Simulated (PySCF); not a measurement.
# C4H7O2SSc: the cost of one run

Programs: PySCF 2.14.0. All values are calculated, for the isolated system unless a continuum is named. Atoms count from 0, parts from 1.

## 1. The system as given

15 atoms, charge 2, multiplicity 1; geometry: GFN2-xTB. Parts: 1 = atoms 0–13, `C=CCCS(=O)[O-]`, charge -1; 2 = atom 14, `[Sc+3]`, charge 3.

## 2. Geometry optimisation at PBE0-D3(BJ)/def2-SVP

What the job is given:

```
{"job": {"xc": "PBE0", "basis": "def2-SVP", "d3": "d3bj", "grid": 2, "kind": "geom", "shake": 0.01}, "charge": 2, "multiplicity": 1, "parts": [{"atoms": "0-13", "charge": -1, "multiplicity": 1}, {"atoms": "14-14", "charge": 3, "multiplicity": 1}]}
C     -1.580578     0.079589    -1.121987
C     -0.920935    -0.417126    -0.046005
C      0.068687     0.369750     0.729531
C      1.445126    -0.355931     1.000316
S      2.368925    -0.687095    -0.554703
O      1.373634    -1.716480    -1.188210
O      1.850461     0.493786    -1.439850
H     -2.514380    -0.391200    -1.453420
H     -1.565550     1.217103    -1.266424
H     -1.216474    -1.391144     0.387124
H     -0.376531     0.544424     1.736814
H      0.283837     1.364154     0.294259
H      1.233062    -1.329120     1.454089
H      2.025922     0.244546     1.670097
Sc     0.429402    -0.500788    -2.256681
```

On the command line:

```
$ OMP_NUM_THREADS=1 python cluster_run.py task.json out
```

The driver reads the jobs from task.json and runs them one after another.

Q: Estimate the wall time and peak memory of this first job on 1 thread of Arm Neoverse N1, shared host.

About 5.6 min, with a peak of 0.78 GiB.
